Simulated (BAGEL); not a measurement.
# HF/6-31G(d) (density fitting with cc-pvqz-jkfit, spherical functions) run of AlGeNH4O (SMILES [NH2][GeH]1[O][AlH]1)

What is the vertical ionisation energy of AlGeNH4O at HF/6-31G* (density fitting with cc-pvqz-jkfit, spherical functions)? 

The results are computed with BAGEL 1.2.2.

4 further runs of the same task are left out: 4 set aside as unsound or not needed.

## Step 1: The system as given

AlGeNH4O has 8 atoms, charge 0, and is taken as a singlet. SMILES: `[NH2][GeH]1[O][AlH]1`. Geometry: relaxed at PBE0-D4/def2-TZVP. This is one conformer, not always the lowest.

Bond lengths: N1–Ge2 1.822 Å, Ge2–O3 1.896 Å, Ge2–Al4 2.331 Å, O3–Al4 1.699 Å, N1–H5 1.009 Å, N1–H6 1.008 Å, Ge2–H7 1.543 Å, Al4–H8 1.577 Å. Some angles: N1–Ge2–O3 114.7°, N1–Ge2–Al4 126.9°, O3–Ge2–Al4 46.0°, Ge2–O3–Al4 80.7°, Ge2–Al4–O3 53.4°, N1–Ge2–H7 103.9°, O3–Ge2–H7 108.8°, Al4–Ge2–H7 128.4°, Ge2–N1–H5 116.8°, Ge2–N1–H6 117.5°.

## Step 2: The energy at HF/6-31G(d) (density fitting with cc-pvqz-jkfit, spherical functions)

input.json

```json
{ "bagel" : [

{
  "title" : "molecule",
  "basis" : "6-31gs.json",
  "df_basis" : "cc-pvqz-jkfit",
  "angstrom" : true,
  "geometry" : [
    { "atom" : "N", "xyz" : [      -1.000700,       1.330400,       0.514400 ] },
    { "atom" : "Ge", "xyz" : [       0.239100,       0.000100,       0.626900 ] },
    { "atom" : "O", "xyz" : [       1.177500,      -0.346000,      -0.983500 ] },
    { "atom" : "Al", "xyz" : [       0.431500,      -1.856900,      -0.769100 ] },
    { "atom" : "H", "xyz" : [      -0.662600,       2.276400,       0.611900 ] },
    { "atom" : "H", "xyz" : [      -1.682100,       1.271200,      -0.226100 ] },
    { "atom" : "H", "xyz" : [       1.237900,       0.511900,       1.685400 ] },
    { "atom" : "H", "xyz" : [       0.351700,      -3.244100,      -1.515600 ] }
  ]
},

{ "title" : "hf", "charge" : 0 },

{ "title" : "print", "file" : "orbitals.molden", "orbitals" : true }

]}
```

The basis set 6-31G* is read from a file made from the Basis Set Exchange's data (not shown).

The run is started by

```bash
$ BAGEL_NUM_THREADS=1 BAGEL input.json > input.out
```

Output:

```text
* using 1 threads per process

  ===============================================================
  ===============================================================

  *** Geometry ***

  { "atom" : "N", "xyz" : [     -1.891049,      2.514092,      0.972075 ] },
  { "atom" : "Ge", "xyz" : [      0.451834,      0.000189,      1.184669 ] },
  { "atom" : "O", "xyz" : [      2.225153,     -0.653845,     -1.858546 ] },
  { "atom" : "Al", "xyz" : [      0.815417,     -3.509032,     -1.453388 ] },
  { "atom" : "H", "xyz" : [     -1.252133,      4.301773,      1.156323 ] },
  { "atom" : "H", "xyz" : [     -3.178708,      2.402220,     -0.427267 ] },
  { "atom" : "H", "xyz" : [      2.339292,      0.967351,      3.184944 ] },
  { "atom" : "H", "xyz" : [      0.664617,     -6.130461,     -2.864069 ] },

  Number of auxiliary basis functions:      782

  Since a DF basis is specified, we compute 2- and 3-index integrals:
    o Being stored without compression. Storage requirement is 0.046 GB

  Number of basis functions:       86
  Number of electrons      :       64

    * METHOD: MOLECULE                             0.55

  *** RHF ***

  === Nuclear Repulsion ===
   340.2933502514

      * DIIS with orbital gradients will be used.

  === RHF iteration (6-31gs.json) ===
      0      -2448.20366817          0.02628656           0.14
      1      -2448.28543890          0.02634647           0.16
      2      -2448.62075106          0.00283380           0.15
      3      -2448.62565171          0.00140589           0.13
      4      -2448.62704710          0.00021266           0.13
      5      -2448.62712290          0.00007786           0.14
      6      -2448.62713541          0.00003771           0.15
      7      -2448.62713785          0.00001735           0.13
      8      -2448.62713823          0.00000784           0.13
      9      -2448.62713830          0.00000241           0.18
     10      -2448.62713830          0.00000123           0.14
     11      -2448.62713830          0.00000061           0.13
     12      -2448.62713831          0.00000022           0.14
     13      -2448.62713831          0.00000011           0.14
     14      -2448.62713831          0.00000006           0.14
     15      -2448.62713831          0.00000003           0.13
     16      -2448.62713831          0.00000001           0.15
     17      -2448.62713831          0.00000001           0.14
    * SCF iteration converged.

    * Permanent dipole moment:
           (    0.508801,     0.506133,    -0.027960) a.u.

    * METHOD: HF                                   2.83

    * METHOD: PRINT                                0.01

  ===============================================================
```

Wall time 3.9 s (1 thread of Intel Xeon 6975P-C (Granite Rapids), shared host); peak memory 0.2 GiB.

## Step 3: The doublet cation at the same level

input.json, as its differences from that of step 2:

```diff
@@ -6,3 +6,3 @@
   "df_basis" : "cc-pvqz-jkfit",
-  "angstrom" : true,
+  "angstrom" : "true",
   "geometry" : [
@@ -19,5 +19,5 @@
 
-{ "title" : "hf", "charge" : 0 },
+{ "title" : "uhf", "charge" : 1, "nopen" : 1 },
 
-{ "title" : "print", "file" : "orbitals.molden", "orbitals" : true }
+{ "title" : "print", "file" : "orbitals.molden", "orbitals" : "true" }
```

The basis set 6-31G* is read from a file made from the Basis Set Exchange's data (not shown).

The run is started by

```bash
$ BAGEL_NUM_THREADS=1 BAGEL input.json > input.out
```

Output:

```text
* using 1 threads per process

  ===============================================================
  ===============================================================

  *** Geometry ***

  { "atom" : "N", "xyz" : [     -1.891049,      2.514092,      0.972075 ] },
  { "atom" : "Ge", "xyz" : [      0.451834,      0.000189,      1.184669 ] },
  { "atom" : "O", "xyz" : [      2.225153,     -0.653845,     -1.858546 ] },
  { "atom" : "Al", "xyz" : [      0.815417,     -3.509032,     -1.453388 ] },
  { "atom" : "H", "xyz" : [     -1.252133,      4.301773,      1.156323 ] },
  { "atom" : "H", "xyz" : [     -3.178708,      2.402220,     -0.427267 ] },
  { "atom" : "H", "xyz" : [      2.339292,      0.967351,      3.184944 ] },
  { "atom" : "H", "xyz" : [      0.664617,     -6.130461,     -2.864069 ] },

  Number of auxiliary basis functions:      782

  Since a DF basis is specified, we compute 2- and 3-index integrals:
    o Being stored without compression. Storage requirement is 0.046 GB

  Number of basis functions:       86
  Number of electrons      :       64

    * METHOD: MOLECULE                             0.55

  *** Open-shell HF ***

  === Nuclear Repulsion ===
   340.2933502514

      * DIIS with orbital gradients will be used.

  === UHF iteration (6-31gs.json) ===
      0      -2447.91653040          0.05129579           0.27
      1      -2447.97033071          0.05485341           0.26
      2      -2448.05999450          0.04573294           0.26
      3      -2448.34557961          0.00294129           0.26
      4      -2448.34933490          0.00172049           0.26
      5      -2448.35102510          0.00101384           0.28
      6      -2448.35249740          0.00080749           0.27
      7      -2448.35406648          0.00059859           0.26
      8      -2448.35497350          0.00031494           0.25
      9      -2448.35513087          0.00021979           0.25
[... 21 lines of this table left out ...]
     31      -2448.35519787          0.00000002           0.26
     32      -2448.35519787          0.00000002           0.26
     33      -2448.35519787          0.00000001           0.26
     34      -2448.35519787          0.00000001           0.26
    * SCF iteration converged.

    * S^2 (UHF) is 0.7884

    * Permanent dipole moment:
           (    0.326385,     1.408742,     0.318069) a.u.

    * METHOD: UHF                                  9.30

    * METHOD: PRINT                                0.01

  ===============================================================
```

It took 10 s on 1 thread of Intel Xeon 6975P-C (Granite Rapids), shared host; peak memory 0.2 GiB.

## Step 4: What came out

At HF/6-31G* (density fitting with cc-pvqz-jkfit, spherical functions):

| quantity | value |
| --- | --- |
| singlet AlGeNH4O: total energy | -2448.62714 Eh |
| singlet AlGeNH4O: dipole moment | 1.83 D |
| singlet AlGeNH4O: HOMO energy | -8.65 eV |
| singlet AlGeNH4O: LUMO energy | 1.40 eV |
| singlet AlGeNH4O: HOMO–LUMO gap | 10.06 eV |
| doublet cation: total energy | -2448.35520 Eh |
| doublet cation: ⟨S²⟩ | 0.788 |
| vertical ionisation energy (to the doublet cation) | 7.400 eV |

**Reading.** The vertical ionisation energy comes to 7.40 eV (171 kcal/mol). −ε(HOMO) before ionisation, 8.65 eV, is 1.25 eV above this ionisation energy.
